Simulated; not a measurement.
**GeH2Cl− (SMILES [Cl][GeH2-]) at 6 levels**

Wanted: a comparison of 6 runs (CAM-B3LYP/STO-3G, revPBE/STO-3G, wB97M-V/STO-3G, UMP2/STO-3G, CCSDT/STO-3G, CCSDTQ/STO-3G) of GeH2Cl−. 

The results are computed with an electronic-structure code.

6 further runs of the same task are left out: 5 that didn't finish, 1 set aside as unsound or not needed.

## (1) The molecule

GeH2Cl− has 4 atoms, charge -1, and is taken as a singlet. As SMILES, `[Cl][GeH2-]`. The Ge2–Cl1 distance was set to 4.642 Å, away from the relaxed value. At this shape a bond of the SMILES string is far longer than usual.

Bond lengths: Ge2–H3 1.756 Å, Ge2–H4 1.757 Å. Angles: H3–Ge2–H4 86.7°.

## (2) The energy at CAM-B3LYP/STO-3G (run 1)

in.yaml reads:

```yaml
crystal:
  periodic: [false, false, false]
  atoms:
    - {symbol: Cl, position_ang: [-3.168302, 1.586061, 2.192681]}
    - {symbol: Ge, position_ang: [0.036260, -0.806600, -0.163840]}
    - {symbol: H, position_ang: [0.151880, 0.384060, -1.448900]}
    - {symbol: H, position_ang: [1.377880, 0.032810, 0.598330]}
basis:
  gaussian:
    orbitals: STO-3G
total_charge: -1
magnetization:
  spin_polarized: false
  initial_magnetization: 0
hamiltonian:
  xc: {name: CAM-B3LYP}
accuracy: high
```

Command:

```sh
dft run in.yaml --threads 1 --pin off --max-ram 2610MiB --events-out events.jsonl --progress --plain --runs-dir runs
```

Output:

```text
Warning: RAYON_NUM_THREADS=1 ignored (pool sized by the plan → 1); use --threads N
Functional definition: CAM-B3LYP
  name "CAM-B3LYP"
  parameter alpha = 0.19
  parameter beta = 0.46
  parameter omega = 0.33/bohr
  parameter ac = 0.81
  exchange = (1 - alpha - beta)*b88_x + beta*b88_x_sr(omega) + alpha*exact_x + beta*exact_x_lr(omega)
  correlation = (1 - ac)*vwn5_c + ac*lyp_c
371 factors; integrals over basis functions are off by at most 1.6e-8 eV
136 factors; integrals over basis functions are off by at most 1.6e-9 eV
mean field evaluation 1: about -68279.1086 eV, gradient 1.2e1 eV
mean field evaluation 2: about -68260.7824 eV, gradient 4.1e1 eV
mean field evaluation 4: about -68279.8677 eV, gradient 6.9e-1 eV
mean field evaluation 8: about -68279.8755 eV, gradient 1.5e-1 eV
mean field evaluation 16: about -68279.8781 eV, gradient 3.4e-3 eV
mean field evaluation 32: about -68279.8781 eV, gradient 5.4e-6 eV
mean field evaluation 64: about -68279.8113 eV, gradient 8.4e-1 eV
mean field -68279.87808475 eV, -2509.2392378508 hartree, gradient 7.6e-8 eV, S^2 0.000000; 6 other end points of the search recorded, 0 dependent functions left out
reference -68279.87810047 eV, -2509.2392384287 hartree; 26, 26 occupied and 3, 3 virtual orbitals, 371 factors
Total energy: -68279.87810047 eV, -2509.2392384287 hartree
```

Wall time 3.3 s (1 thread of Arm Neoverse V1, shared host); peak memory 0.1 GiB.

## (3) The energy at revPBE/STO-3G (run 2)

run.yaml reads:

```yaml
crystal:
  periodic: [false, false, false]
  atoms:
    - {symbol: Cl, position_ang: [-3.168302, 1.586061, 2.192681]}
    - {symbol: Ge, position_ang: [0.036260, -0.806600, -0.163840]}
    - {symbol: H, position_ang: [0.151880, 0.384060, -1.448900]}
    - {symbol: H, position_ang: [1.377880, 0.032810, 0.598330]}
basis:
  gaussian:
    orbitals: STO-3G
total_charge: -1
hamiltonian:
  xc: {name: revPBE}
accuracy: high
```

Command:

```sh
dft run run.yaml --threads 1 --pin off --max-ram 2610MiB --events-out events.jsonl --progress --plain --runs-dir runs
```

Output, shortened:

```text
Warning: RAYON_NUM_THREADS=1 ignored (pool sized by the plan → 1); use --threads N
Functional definition: revPBE
  name "revPBE"
[...]
371 factors; integrals over basis functions are off by at most 1.6e-8 eV
[...]
mean field -68272.36958699 eV, -2508.9633056478 hartree, gradient 1.9e-8 eV, S^2 0.000000; 12 other end points of the search recorded, 0 dependent functions left out
reference -68272.36958959 eV, -2508.9633057433 hartree; 26, 26 occupied and 3, 3 virtual orbitals, 371 factors
Total energy: -68272.36958959 eV, -2508.9633057433 hartree
```

Run time: 4.2 s. Hardware: 1 thread of Arm Neoverse V1, shared host; peak memory 0.095 GiB.

## (4) A single-point energy at wB97M-V/STO-3G (run 3)

job.yaml reads:

```yaml
crystal:
  periodic: [false, false, false]
  atoms:
    - symbol: Cl
      position_ang: [-3.168302, 1.586061, 2.192681]
    - symbol: Ge
      position_ang: [0.036260, -0.806600, -0.163840]
    - symbol: H
      position_ang: [0.151880, 0.384060, -1.448900]
    - symbol: H
      position_ang: [1.377880, 0.032810, 0.598330]
basis:
  gaussian:
    orbitals: STO-3G
accuracy: high
total_charge: -1
hamiltonian:
  xc: {name: wB97M-V}
```

Command:

```sh
dft run job.yaml --threads 1 --pin off --max-ram 2610MiB --events-out events.jsonl --progress --plain --runs-dir runs
```

Output, shortened:

```text
Warning: RAYON_NUM_THREADS=1 ignored (pool sized by the plan → 1); use --threads N
Functional definition: wB97M-V
  name "wB97M-V"
[...]
  gx(w, u) = 1 - cx + cx01*u + cx10*w
  gss(w, u) = css00 + css04*u^4 + css10*w + css20*w^2 + css43*w^4*u^3
  gos(w, u) = cos00 + cos10*w + (cos20 + cos21*u)*w^2 + (cos60 + cos61*u)*w^6
[...]
      + integral(e_c_pw_mod_opposite_spin*gos(b97_w_opposite, b97_u_opposite)) + vv10(b, c)
371 factors; integrals over basis functions are off by at most 1.6e-8 eV
135 factors; integrals over basis functions are off by at most 1.0e-9 eV
[...]
mean field -68282.13941579 eV, -2509.3223402338 hartree, gradient 8.4e-8 eV, S^2 0.000000; 6 other end points of the search recorded, 0 dependent functions left out
reference -68282.13941853 eV, -2509.3223403346 hartree; 26, 26 occupied and 3, 3 virtual orbitals, 371 factors
Total energy: -68282.13941853 eV, -2509.3223403346 hartree
```

Wall time 44 s (1 thread of Arm Neoverse V1, shared host); peak memory 0.27 GiB.

Runs 4 to 5 aren't shown in full; the table further down has their settings and results.

## (5) The energy at CCSDTQ/STO-3G (run 6)

in.yaml reads:

```yaml
crystal:
  periodic: [false, false, false]
  atoms:
    - symbol: Cl
      position_ang: [-3.168302, 1.586061, 2.192681]
    - symbol: Ge
      position_ang: [0.036260, -0.806600, -0.163840]
    - symbol: H
      position_ang: [0.151880, 0.384060, -1.448900]
    - symbol: H
      position_ang: [1.377880, 0.032810, 0.598330]
basis:
  gaussian:
    orbitals: STO-3G
total_charge: -1
correlation:
  method: ccsdtq
  frozen_orbitals: {Cl: 5, Ge: 9, H: 0}
accuracy: high
scf:
  omitted_lower_state_checks: [cluster_reference, increment]
```

Command:

```sh
dft run in.yaml --threads 1 --pin off --max-ram 2610MiB --events-out events.jsonl --progress --plain --runs-dir runs
```

Output:

```text
Warning: RAYON_NUM_THREADS=1 ignored (pool sized by the plan → 1); use --threads N
[... 11 lines left out ...]
14 core orbitals not correlated: weight in the atoms' cores, before any rotation towards them, 1.000 or more for the frozen orbitals, at most 0.000 for the correlated occupied ones
[... 47 lines left out ...]
Total energy: -68228.03621914 eV, -2507.3340844295 hartree
Checks for a lower state left out: cluster_reference, increment
```

Run time: 21 s. Hardware: 1 thread of Arm Neoverse V1, shared host; peak memory 0.25 GiB.

## (6) Overview of the runs

| run | level | frozen core orbitals | energy (Eh) | wall time |
| --- | --- | --- | --- | --- |
| 1 | CAM-B3LYP/STO-3G | – | -2509.239238 | 3.3 s |
| 2 | revPBE/STO-3G | – | -2508.963306 | 4.2 s |
| 3 | wB97M-V/STO-3G | – | -2509.322340 | 44 s |
| 4 | UMP2/STO-3G | 14 | -2507.309487 | 0.46 s |
| 5 | CCSDT/STO-3G | 14 | -2507.334014 | 0.58 s |
| 6 | CCSDTQ/STO-3G | 14 | -2507.334084 | 21 s |

## (7) What came out

| quantity | value |
| --- | --- |
| run 6: total energy | -2507.33408 Eh |
| run 6: correlation energy (14 core orbitals frozen) | -63.8 mEh |
| run 6: T1 diagnostic | 0.006 |

In words: Totals of different functionals can't be ranked against each other. In runs 5, 6 the log says that unrestricted orbitals would lower the reference, so the values rest on an unstable closed-shell determinant (other closed-shell runs at this shape may share the fault). In runs 1, 2, 3, 4, 5, 6 the basis is minimal, so the values are rough. All runs together took 73 s, the longest 44 s.
